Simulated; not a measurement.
# CsInF3: the cost of one run

Program: an electronic-structure code. Level of theory: DFT PBE, scalar-relativistic, plane waves, PAW. These are calculated values, not measurements.

4 further runs of the same task are left out: 1 that didn't finish, 3 set aside as unsound or not needed.

## Step 1: The system as given

It takes space group Fm-3m (No. 225, cubic). The conventional cell has a = 9.386 Å, b = 9.386 Å, c = 9.386 Å, α = 90.00°, β = 90.00°, γ = 90.00°. Around Cs (site symmetry -43m) lie 12 F at 3.33 Å. In (site symmetry m-3m) is surrounded by 6 F at 2.60 Å. In (site symmetry m-3m) has 6 F at 2.09 Å as nearest neighbours. Around F (site symmetry 4mm) lie 2 In at 2.09 to 2.60 Å.

As a file:

```xyz
10
Lattice="0.0000 4.6929 4.6929 4.6929 0.0000 4.6929 4.6929 4.6929 0.0000" Properties=species:S:1:pos:R:3 pbc="T T T"
Cs    2.3464    2.3464    2.3464
Cs    7.0393    7.0393    7.0393
In    4.6929    4.6929    4.6929
In    0.0000    0.0000    0.0000
F     4.6929    4.6929    2.0926
F     7.2931    4.6929    4.6929
F     4.6929    4.6929    7.2931
F     4.6929    2.0926    4.6929
F     4.6929    7.2931    4.6929
F     2.0926    4.6929    4.6929
```

This is candidate A: structure listed in a database for this formula (Fm-3m, No. 225).

(A quick probe on a coarse mesh, which set the mesh and smearing, is not shown.)

## Step 3: Relaxing cell and atoms (candidate A)

File input.yaml:

```yaml
crystal:
  lattice:
    - [0.0, 4.69285447, 4.69285447]
    - [4.69285447, 0.0, 4.69285447]
    - [4.69285447, 4.69285447, 0.0]
  atoms:
    - { symbol: Cs, position: [0.25, 0.25, 0.25] }
    - { symbol: Cs, position: [0.75, 0.75, 0.75] }
    - { symbol: In, position: [0.5, 0.5, 0.5] }
    - { symbol: In, position: [0.0, 0.0, 0.0] }
    - { symbol: F, position: [0.22295747, 0.22295747, 0.77704253] }
    - { symbol: F, position: [0.22295747, 0.77704253, 0.77704253] }
    - { symbol: F, position: [0.77704253, 0.77704253, 0.22295747] }
    - { symbol: F, position: [0.22295747, 0.77704253, 0.22295747] }
    - { symbol: F, position: [0.77704253, 0.22295747, 0.77704253] }
    - { symbol: F, position: [0.77704253, 0.22295747, 0.22295747] }
basis:
  ecutwfc: 420
kpoints:
  mp_grid: { grid: [4, 4, 4] }
hamiltonian:
  xc: pbe
scf:
  occupations: { method: gaussian, width: 0.02 }
output:
  forces: true
  stress: true
  eigenvalues: true
relax:
  adjacent_minimum: "off"
  f_tol: 0.01
  max_steps: 80
  cell: { stress_tol: 0.05 }
```

Run with:

```sh
> dft run input.yaml --threads 1 --pin off --max-ram 2560MiB --backend cpu --events-out ev --progress --plain --runs-dir out
```

What time and memory should one allow on 1 thread of Arm Neoverse V1, shared host?

About 47 s, with a peak of 0.49 GiB.
